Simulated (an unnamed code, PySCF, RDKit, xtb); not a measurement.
# CHClF2Ge: a search for the lowest isomer, part 2 of 2

Only the formula CHClF2Ge is given. Aim: find the structure of lowest free energy at 298.15 K, then its properties.

xtb, the unnamed code and PySCF; isolated molecules. Earlier steps stand in the parts before.

**11. c658 at CCSD(T)/def2-SVP**

File input.yaml:

```yaml
crystal:
  periodic: [false, false, false]
  atoms:
    - {symbol: C, position_ang: [0.047023, 0.206214, 0.513754]}
    - {symbol: Cl, position_ang: [1.900439, 0.101056, 0.299634]}
    - {symbol: F, position_ang: [-0.278280, 0.606577, -2.229263]}
    - {symbol: F, position_ang: [-0.243551, 0.531758, 1.789608]}
    - {symbol: Ge, position_ang: [0.045274, 1.708331, -0.882407]}
    - {symbol: H, position_ang: [-0.329585, -0.799396, 0.273293]}
basis:
  gaussian:
    orbitals: def2-SVP
correlation:
  method: ccsd_t
  frozen_orbitals: {C: 1, F: 1, Cl: 5, H: 0, Ge: 9}
```

The run is started by

```bash
$ dft run input.yaml --threads 1 --pin off --max-ram 2610MiB --events-out events.jsonl --progress --plain --runs-dir runs
```

What it wrote, cut to the lines that bear on the results:

```text
Warning: RAYON_NUM_THREADS=1 ignored (pool sized by the plan → 1); use --threads N
Functional definition: HF
  name "HF"
[...]
928 factors; integrals over basis functions are off by at most 1.2e-3 eV
[...]
mean field -75418.76311078 eV, -2771.5884236476 hartree, gradient 1.4e-6 eV, S^2 0.000000; 0 other end points of the search recorded, 0 dependent functions left out
17 core orbitals not correlated: weight in the atoms' cores, before any rotation towards them, 1.000 or more for the frozen orbitals, at most 0.000 for the correlated occupied ones
reference -75418.76311078 eV, -2771.5884236476 hartree; 20, 20 occupied and 60, 60 virtual orbitals, 928 factors
second order -22.98268700 eV of doubles, -0.00000000 eV of singles
cycle   1  -22.84329777 eV  change    1.4e-1 eV  update   1.2e-1
[...]
cycle  10  -23.57393118 eV  change   -1.1e-5 eV  update   3.3e-5
perturbative correction -0.60582215 eV, -0.0222635533 hartree
Total energy: -75442.94286412 eV, -2772.4770131929 hartree
```

Wall time 15 s (1 thread of Arm Neoverse V1, shared host).

**12. The ranking**

Energies in kcal/mol from c658; G adds the thermal terms to the CCSD(T)/def2-SVP + MP2/def2-TZVPP - MP2/def2-SVP energy.

```tsv
label	SMILES	spin	B3LYP-D3(BJ)/def2-SVP	HF/def2-SVP	MP2/def2-SVP	CCSD(T)/def2-SVP + MP2/def2-TZVPP - MP2/def2-SVP	G	share at equilibrium	T1
c658	[F][Ge][C@H](F)Cl	singlet	0.0	0.0	0.0	0.0	0.0	80.1 %	0.014
c927a	F[CH](F)[Ge][Cl]	singlet	-2.3	-7.2	0.0	1.0	1.0	15.0 %	0.013
c201a	[F][Ge][C@H](F)Cl	singlet	1.7	2.5	2.0	1.6	1.7	4.6 %	0.014
c130	F[CH](F)[Ge][Cl]	singlet	0.1	-4.1	2.3	3.3	3.4	0.2 %	0.013
```

Lowest found: c658, `[F][Ge][C@H](F)Cl`, a singlet of point group C1. Bond lengths: C1–Cl2 1.869 Å, C1–F4 1.348 Å, C1–Ge5 2.051 Å, F3–Ge5 1.770 Å, C1–H6 1.100 Å. Angles: Cl2–C1–F4 109.6°, Cl2–C1–Ge5 87.9°, F4–C1–Ge5 117.8°, C1–Ge5–F3 93.6°, Cl2–C1–H6 105.2°, F4–C1–H6 110.7°, Ge5–C1–H6 121.4°.

```xyz
6

C     0.0470    0.2062    0.5138
Cl    1.9004    0.1011    0.2996
F    -0.2783    0.6066   -2.2293
F    -0.2436    0.5318    1.7896
Ge    0.0453    1.7083   -0.8824
H    -0.3296   -0.7994    0.2733
```

**13. Density, orbitals and dipole (PBE0/def2-TZVPD)**

Edit input.yaml of step 11 so:

```diff
@@ -1 +1,3 @@
+basis:
+  gaussian: {orbitals: def2-TZVPD}
 crystal:
@@ -9,7 +11,3 @@
     - {symbol: H, position_ang: [-0.329585, -0.799396, 0.273293]}
-basis:
-  gaussian:
-    orbitals: def2-SVP
-correlation:
-  method: ccsd_t
-  frozen_orbitals: {C: 1, F: 1, Cl: 5, H: 0, Ge: 9}
+output: {forces: true, orbitals: {seedname: orbitals}}
+hamiltonian: {xc: {name: PBE0}}
```

The run is started by

```bash
$ dft run input.yaml --threads 1 --pin off --max-ram 2610MiB --events-out events.jsonl --progress --plain --runs-dir runs
```

What it wrote, cut to the lines that bear on the results:

```text
Warning: RAYON_NUM_THREADS=1 ignored (pool sized by the plan → 1); use --threads N
Functional definition: PBE0
  name "PBE0"
[...]
1353 factors; their error is unknown
[...]
mean field -75513.87229591 eV, -2775.0836217338 hartree, gradient 7.5e-5 eV, S^2 0.000000; 0 other end points of the search recorded, 0 dependent functions left out
[...]
reference -75513.87234364 eV, -2775.0836234876 hartree; 37, 37 occupied and 189, 189 virtual orbitals, 1353 factors
Total energy: -75513.87234364 eV, -2775.0836234876 hartree
Atom 0 at     0.047023     0.206214     0.513754 Å, force     0.290052    -0.155603    -0.262103 eV/Å
Atom 1 at     1.900439     0.101056     0.299634 Å, force    -0.653904     0.137732     0.020272 eV/Å
Atom 2 at    -0.278280     0.606577    -2.229263 Å, force     0.038942     0.102007     0.162838 eV/Å
Atom 3 at    -0.243551     0.531758     1.789608 Å, force     0.081958    -0.074314    -0.059006 eV/Å
Atom 4 at     0.045274     1.708331    -0.882407 Å, force     0.106817    -0.300905     0.016320 eV/Å
Atom 5 at    -0.329585    -0.799396     0.273293 Å, force     0.136135     0.291084     0.121678 eV/Å
Dipole moment:    -0.136557     0.118128     0.134317 e Å
```

Run time: 17 s. Hardware: 1 thread of Arm Neoverse V1, shared host; peak memory 0.65 GiB.

**14. Frequencies after a tight-binding relaxation (GFN2-xTB)**

File start.xyz:

```xyz
6
c658
C      0.047023     0.206214     0.513754
Cl     1.900439     0.101056     0.299634
F     -0.278280     0.606577    -2.229263
F     -0.243551     0.531758     1.789608
Ge     0.045274     1.708331    -0.882407
H     -0.329585    -0.799396     0.273293
```

The run is started by

```bash
$ xtb start.xyz --gfn 2 --ohess tight
```

What it wrote, cut to the lines that bear on the results:

```text
* xtb version 6.7.1
[...]
          :  # basis functions                  33          :
[...]
          :  # electrons                        30          :
[...]
          :  Hamiltonian                  GFN2-xTB          :
[...]
          :  net charge                          0          :
          :  unpaired electrons                  0          :
[...]
   *** convergence criteria satisfied after 16 iterations ***
[...]
   *** GEOMETRY OPTIMIZATION CONVERGED AFTER 9 ITERATIONS ***
[...]
   *** convergence criteria satisfied after 3 iterations ***
[...]
         ::                     SUMMARY                     ::
         :::::::::::::::::::::::::::::::::::::::::::::::::::::
         :: total energy             -18.666950650198 Eh    ::
         :: gradient norm              0.000075095111 Eh/a0 ::
         :: HOMO-LUMO gap              4.036703623421 eV    ::
         ::.................................................::
         :: SCC energy               -18.699893756282 Eh    ::
         :: -> isotropic ES            0.007648020616 Eh    ::
         :: -> anisotropic ES          0.001209799632 Eh    ::
         :: -> anisotropic XC         -0.003217549522 Eh    ::
         :: -> dispersion             -0.003982457394 Eh    ::
         :: repulsion energy           0.032943106084 Eh    ::
         :: add. restraining           0.000000000000 Eh    ::
         :: total charge               0.000000000000 e     ::
         :::::::::::::::::::::::::::::::::::::::::::::::::::::
[...]
        15        2.0000           -0.4111063             -11.1868 (HOMO)
        16                         -0.2627597              -7.1501 (LUMO)
[...]
     #   Z          covCN         q      C6AA      α(0)
     1   6          3.447     0.076    21.706     7.056
     2  17          1.625    -0.029   100.111    15.308
     3   9          0.710    -0.313    12.485     4.172
     4   9          0.806    -0.221    11.448     3.997
     5  32          2.283     0.405   231.031    30.961
     6   1          0.924     0.082     1.962     2.190
[...]
          | TOTAL ENERGY              -18.666950650223 Eh   |
          | TOTAL ENTHALPY            -18.639692351431 Eh   |
          | TOTAL FREE ENERGY         -18.679207269387 Eh   |
          | GRADIENT NORM               0.000074842853 Eh/α |
[...]
```

**15. Electronic excitations (TD-B3LYP/def2-SVPD)**

An in-house driver calls PySCF's response routines at TD-B3LYP/def2-SVPD; it has no typed input.

What it wrote:

```text
coarse grid: 31984 points
cycle   1  E = -2774.9886401785  dE = -2.819e-01  |g| = 8.154e-01  |ddm| = 2.829e+00
cycle   2  E = -2774.4924330650  dE =  4.962e-01  |g| = 1.873e+00  |ddm| = 2.033e+00
cycle   3  E = -2775.0948807492  dE = -6.024e-01  |g| = 2.382e-01  |ddm| = 1.358e+00
cycle   4  E = -2775.1034345870  dE = -8.554e-03  |g| = 8.090e-02  |ddm| = 2.621e-01
cycle   5  E = -2775.1043827327  dE = -9.481e-04  |g| = 2.925e-02  |ddm| = 6.284e-02
cycle   6  E = -2775.1045246221  dE = -1.419e-04  |g| = 5.129e-03  |ddm| = 2.623e-02
cycle   7  E = -2775.1045295840  dE = -4.962e-06  |g| = 1.140e-03  |ddm| = 5.805e-03
final grid: 64576 points
cycle   8  E = -2775.1044302064  dE =  2.637e-07  |g| = 1.709e-03  |ddm| = 3.860e-03
cycle   9  E = -2775.1044290053  dE =  1.201e-06  |g| = 2.931e-03  |ddm| = 4.590e-03
cycle  10  E = -2775.1044308664  dE = -1.861e-06  |g| = 3.282e-04  |ddm| = 2.755e-03
cycle  11  E = -2775.1044308899  dE = -2.351e-08  |g| = 3.717e-05  |ddm| = 3.533e-04
cycle  12  E = -2775.1044308902  dE = -2.292e-10  |g| = 1.041e-05  |ddm| = 4.300e-05
converged SCF energy = -2775.1044308902

Static polarisability (au): isotropic 60.046, principal 51.351 57.110 71.678

Singlet excitations
state   eV       nm        f      main configurations
  1   3.8148    325.0   0.00839   H->L 0.99
  2   5.4708    226.6   0.00492   H->L+2 0.43, H->L+1 0.33, H-1->L 0.23
  3   5.6769    218.4   0.03706   H-1->L 0.43, H->L+1 0.38, H-2->L 0.15
  4   5.7581    215.3   0.02444   H->L+2 0.36, H-2->L 0.33, H->L+1 0.25
  5   6.0797    203.9   0.13041   H-2->L 0.49, H-1->L 0.23, H->L+2 0.15
  6   6.8032    182.2   0.06169   H-3->L 0.93
  7   7.1662    173.0   0.01477   H-1->L+1 0.38, H-1->L+2 0.27, H->L+3 0.25
  8   7.2005    172.2   0.00487   H->L+3 0.58, H-1->L+1 0.15, H-1->L+2 0.11

Triplet excitations (Tamm-Dancoff, eV): 2.9090 4.7725 4.8953
```

The roots found:

```tsv
excited state	energy (eV)	strength
1	3.815	0.0084
2	5.471	0.0049
3	5.677	0.0371
4	5.758	0.0244
5	6.080	0.1304
6	6.803	0.0617
7	7.166	0.0148
8	7.200	0.0049
```

**16. NMR shieldings (GIAO PBE0/pcSseg-1)**

An in-house driver calls PySCF's response routines at GIAO PBE0/pcSseg-1; it has no typed input.

What it wrote:

```text
coarse grid: 31984 points
cycle   1  E = -2774.5563097882  dE = -3.219e-01  |g| = 1.112e+00  |ddm| = 2.382e+00
cycle   2  E = -2774.1394352390  dE =  4.169e-01  |g| = 1.910e+00  |ddm| = 1.664e+00
cycle   3  E = -2774.6809558697  dE = -5.415e-01  |g| = 3.454e-01  |ddm| = 1.198e+00
cycle   4  E = -2774.6980486920  dE = -1.709e-02  |g| = 8.849e-02  |ddm| = 2.433e-01
cycle   5  E = -2774.6988939956  dE = -8.453e-04  |g| = 2.712e-02  |ddm| = 5.988e-02
cycle   6  E = -2774.6990043616  dE = -1.104e-04  |g| = 7.910e-03  |ddm| = 1.722e-02
cycle   7  E = -2774.6990137085  dE = -9.347e-06  |g| = 1.094e-03  |ddm| = 5.587e-03
final grid: 64576 points
cycle   8  E = -2774.6989255028  dE =  1.265e-07  |g| = 1.492e-03  |ddm| = 2.366e-03
cycle   9  E = -2774.6989248886  dE =  6.142e-07  |g| = 2.339e-03  |ddm| = 2.966e-03
cycle  10  E = -2774.6989259501  dE = -1.061e-06  |g| = 2.421e-04  |ddm| = 1.719e-03
cycle  11  E = -2774.6989259607  dE = -1.063e-08  |g| = 3.036e-05  |ddm| = 2.024e-04
cycle  12  E = -2774.6989259608  dE = -1.264e-10  |g| = 8.711e-06  |ddm| = 2.436e-05
converged SCF energy = -2774.6989259608

GIAO shielding tensors (ppm)
atom      isotropic    diamagn.    paramagn.     s11        s22        s33       span
  0 C       51.961     246.928    -194.967     14.739     61.342     79.802     65.063
  1 Cl     813.482    1146.223    -332.741    391.377    888.239   1160.828    769.451
  2 F      192.001     477.188    -285.187   -143.298    307.003    412.299    555.597
  3 F      342.698     471.297    -128.599    259.146    301.193    467.755    208.609
  4 Ge    1223.383    2751.016   -1527.633    782.655   1185.498   1701.995    919.340
  5 H       24.362      28.483      -4.121     21.504     24.093     27.489      5.985
```

Isotropic shieldings, averaged over atoms that the bond graph makes equivalent (absolute, not shifts):

```tsv
atoms	shielding (ppm)
C1	52.0
Cl2	813.5
F3	192.0
F4	342.7
Ge5	1223.4
H6	24.36
```

**17. The cation at the same geometry (PBE0/def2-TZVPD)**

Edit input.yaml of step 13 so:

```diff
@@ -1,3 +1 @@
-basis:
-  gaussian: {orbitals: def2-TZVPD}
 crystal:
@@ -11,3 +9,10 @@
     - {symbol: H, position_ang: [-0.329585, -0.799396, 0.273293]}
-output: {forces: true, orbitals: {seedname: orbitals}}
-hamiltonian: {xc: {name: PBE0}}
+basis:
+  gaussian:
+    orbitals: def2-TZVPD
+total_charge: 1
+magnetization:
+  spin_polarized: true
+  initial_magnetization: 1
+hamiltonian:
+  xc: pbe0
```

The run is started by

```bash
$ dft run input.yaml --threads 1 --pin off --max-ram 2610MiB --events-out events.jsonl --progress --plain --runs-dir runs
```

What it wrote:

```text
Warning: RAYON_NUM_THREADS=1 ignored (pool sized by the plan → 1); use --threads N
Functional definition: PBE0
  name "PBE0"
  parameter a = 0.25
  parameter kappa = 0.804
  parameter beta = 0.06672455060314922
  exchange = (1 - a)*pbe_x(kappa = kappa, mu = beta*pi^2/3) + a*exact_x
  correlation = pbe_c(beta = beta)
1353 factors; their error is unknown
mean field evaluation 1: about -75491.6282 eV, gradient 5.9e1 eV
mean field evaluation 2: about -75400.4572 eV, gradient 1.6e2 eV
mean field evaluation 4: about -75503.0889 eV, gradient 1.6e1 eV
mean field evaluation 8: about -75503.9574 eV, gradient 2.8e-1 eV
mean field evaluation 16: about -75504.2261 eV, gradient 2.8e-3 eV
mean field -75504.22610403 eV, -2774.7291307205 hartree, gradient 4.2e-5 eV, S^2 0.760009; 0 other end points of the search recorded, 0 dependent functions left out
reference -75504.22614667 eV, -2774.7291322875 hartree; 37, 36 occupied and 189, 190 virtual orbitals, 1353 factors
Total energy: -75504.22614667 eV, -2774.7291322875 hartree
```

It took 26 s on 1 thread of Arm Neoverse V1, shared host; peak memory 0.78 GiB.

Difference from the parent: 9.65 eV.

**18. The anion at the same geometry (PBE0/def2-TZVPD)**

Edit input.yaml of step 17 so:

```diff
@@ -12,3 +12,3 @@
     orbitals: def2-TZVPD
-total_charge: 1
+total_charge: -1
 magnetization:
@@ -17,2 +17,4 @@
 hamiltonian:
-  xc: pbe0
+  xc: {name: PBE0}
+scf:
+  lower_state_search: "off"
```

The run is started by

```bash
$ dft run input.yaml --threads 1 --pin off --max-ram 2610MiB --events-out events.jsonl --progress --plain --runs-dir runs
```

What it wrote, cut to the lines that bear on the results:

```text
Warning: RAYON_NUM_THREADS=1 ignored (pool sized by the plan → 1); use --threads N
Functional definition: PBE0
  name "PBE0"
[...]
1353 factors; their error is unknown
[...]
mean field -75514.48713386 eV, -2775.1062166116 hartree, gradient 2.5e-6 eV, S^2 0.755302; 0 other end points of the search recorded, 0 dependent functions left out
reference -75514.48717503 eV, -2775.1062181246 hartree; 38, 37 occupied and 188, 189 virtual orbitals, 1353 factors
Total energy: -75514.48717503 eV, -2775.1062181246 hartree
Checks for a lower state left out: stability, starts, cluster_reference, orbital_swaps, neighbouring_geometries, increment
```

Wall time 18 s (1 thread of Arm Neoverse V1, shared host); peak memory 0.71 GiB.

Parent less the species with the added electron: 0.61 eV.

**19. The triplet at the same geometry (PBE0/def2-TZVPD)**

Edit input.yaml of step 18 so:

```diff
@@ -12,9 +12,6 @@
     orbitals: def2-TZVPD
-total_charge: -1
 magnetization:
   spin_polarized: true
-  initial_magnetization: 1
+  initial_magnetization: 2
 hamiltonian:
-  xc: {name: PBE0}
-scf:
-  lower_state_search: "off"
+  xc: pbe0
```

The run is started by

```bash
$ dft run input.yaml --threads 1 --pin off --max-ram 2610MiB --events-out events.jsonl --progress --plain --runs-dir runs
```

What it wrote:

```text
Warning: RAYON_NUM_THREADS=1 ignored (pool sized by the plan → 1); use --threads N
Functional definition: PBE0
  name "PBE0"
  parameter a = 0.25
  parameter kappa = 0.804
  parameter beta = 0.06672455060314922
  exchange = (1 - a)*pbe_x(kappa = kappa, mu = beta*pi^2/3) + a*exact_x
  correlation = pbe_c(beta = beta)
1353 factors; their error is unknown
mean field evaluation 1: about -75506.3823 eV, gradient 3.3e1 eV
mean field evaluation 2: about -75494.8715 eV, gradient 6.8e1 eV
mean field evaluation 4: about -75510.5910 eV, gradient 4.8e0 eV
mean field evaluation 8: about -75510.7377 eV, gradient 2.1e-1 eV
mean field evaluation 16: about -75511.0073 eV, gradient 3.1e-3 eV
mean field -75511.00728862 eV, -2774.9783346577 hartree, gradient 6.4e-5 eV, S^2 2.006972; 0 other end points of the search recorded, 0 dependent functions left out
reference -75511.00733709 eV, -2774.9783364391 hartree; 38, 36 occupied and 188, 190 virtual orbitals, 1353 factors
Total energy: -75511.00733709 eV, -2774.9783364391 hartree
```

It took 27 s on 1 thread of Arm Neoverse V1, shared host; peak memory 0.82 GiB.

It lies 2.87 eV above the singlet.

**20. Summary of results**

This closing draws on all 2 parts.

| quantity | value |
| --- | --- |
| lowest structure found | [F][Ge][C@H](F)Cl, singlet, C1 |
| next finalist | F[CH](F)[Ge][Cl], singlet, 1.0 kcal/mol higher in G |
| share at equilibrium, among the finalists | 80.1 % |
| funnel | 27 starts, 18 minima at GFN2-xTB, 10 screening runs, 6 relaxed, 4 ranked |
| harmonic wavenumbers, lowest and highest (B3LYP-D3(BJ)/def2-SVP) | 96 and 3114 cm⁻¹ |
| rotational constants, same geometry | 0.1221, 0.05828, 0.04803 cm⁻¹ |
| dipole moment (PBE0/def2-TZVPD) | 1.08 D |
| HOMO energy (PBE0/def2-TZVPD) | -7.55 eV |
| LUMO energy (PBE0/def2-TZVPD) | -2.44 eV |
| HOMO–LUMO gap (PBE0/def2-TZVPD) | 5.11 eV |
| lowest excitation (TD-B3LYP/def2-SVPD) | 3.81 eV (f = 0.008) |
| strongest of the states computed, same level | 6.08 eV (f = 0.130) |
| lowest triplet excitation, same level, Tamm-Dancoff | 2.91 eV |
| vertical ionisation energy | 9.65 eV |
| vertical electron affinity | 0.61 eV |
| vertical triplet less singlet | +2.87 eV |

The search ends on `[F][Ge][C@H](F)Cl`. Its margin of 1.0 kcal/mol is inside the likely error of CCSD(T)/def2-SVP + MP2/def2-TZVPP - MP2/def2-SVP with harmonic terms (about 1.5 kcal/mol), so the order of the first two is not settled. The search is not exhaustive (a finite list of starts, one conformer a finalist), so a lower isomer can't be ruled out. Patterns outside the rules of the enumeration were met only by chance.
